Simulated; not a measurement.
# PtSe2F: the cost of one run

Method: DFT PBE+D3(BJ), scalar-relativistic, plane waves, PAW.

The COD entry's cell or inner coordinates are ideal or old and differ from later refinements, so a difference from it is no clean test against experiment.

2 further runs of the same task are left out: 2 set aside as unsound or not needed.

**1. The system as given**

The structure is trigonal, space group P-3m1 (No. 164). The conventional cell has a = 3.724 Å, b = 3.724 Å, c = 5.062 Å, α = 90.00°, β = 90.00°, γ = 120.00°. Around Pt (site symmetry -3m) lie 6 Se at 2.49 Å. Se (site symmetry 3m) is surrounded by 3 Pt at 2.49 Å.

Coordinates:

```
Pt Se
1.0
     3.72400    0.00000    0.00000
    -1.86200    3.22508    0.00000
     0.00000    0.00000    5.06200
Pt Se
1 2
Direct
  0.00000 0.00000 0.00000
  0.33333 0.66667 0.25000
  0.66667 0.33333 0.75000
```

Source of the structure: the Crystallography Open Database.

**8. The grid**

Atoms count from 1 in the order of the input.

F is moved over the surface cell; relaxed at each place: the height of the adsorbate's atoms; substrate rigid; the origin of the map has the adsorbate above Se3.

First coordinate, position of F4 along the first surface vector, from above Se3: 6 values from 0.000 to 0.833, periodic. Second coordinate, position of F4 along the second surface vector, from above Se3: 6 values from 0.000 to 0.833, periodic.

Relaxed at each point: the height of the adsorbate's atoms; substrate rigid. Points are written as (first, second).

The two vectors of the plane (Å): (3.707, 0.000, 0.000); (-1.853, 3.210, 0.000).

(The set-up runs are not shown.)

**9. Grid point (0/6, 0/6) of the map's two axes**

The input, input.yaml:

```yaml
crystal:
  lattice:
    - [3.7070358133, 0.0, 0.0]
    - [-1.8535179067, 3.2103871871, 0.0]
    - [0.0, 0.0, 18.149080657]
  atoms:
    - { symbol: Se, position: [0.6666666667, 0.3333333333, 0.2203968386] }
    - { symbol: Pt, position: [0.0, 0.0, 0.2933779638] }
    - { symbol: Se, position: [0.3333333333, 0.6666666667, 0.3663590891] }
    - { symbol: F, position: [0.3333333333, 0.6666666667, 0.4644356822], spin: 1.0 }
basis:
  ecutwfc: 420
kpoints:
  mp_grid: { grid: [9, 9, 1] }
hamiltonian:
  xc: pbe
  pseudopotentials: { kind: paw, paw: { folder: soft_1 } }
  dispersion: d3bj
scf:
  occupations: { method: gaussian, width: 0.05 }
output:
  forces: true
  eigenvalues: true
  populations: true
magnetization:
  spin_polarized: true
relax:
  adjacent_minimum: "off"
  f_tol: 0.025
  max_steps: 16
  constraints: [{ sites: [0, 1, 2] }, { sites: [3], fix: xy }]
efield:
  axis: 3
  dipole_correction: true
  ramp_width: 0.04
```

Launch:

```sh
> dft run input.yaml --threads 1 --pin off --max-ram 3072MiB --backend cpu --events-out ev --progress --plain --runs-dir out
```

What time and memory should one allow on 1 thread of Arm Neoverse V1, shared host?

About 83 s, with a peak of 0.5 GiB.
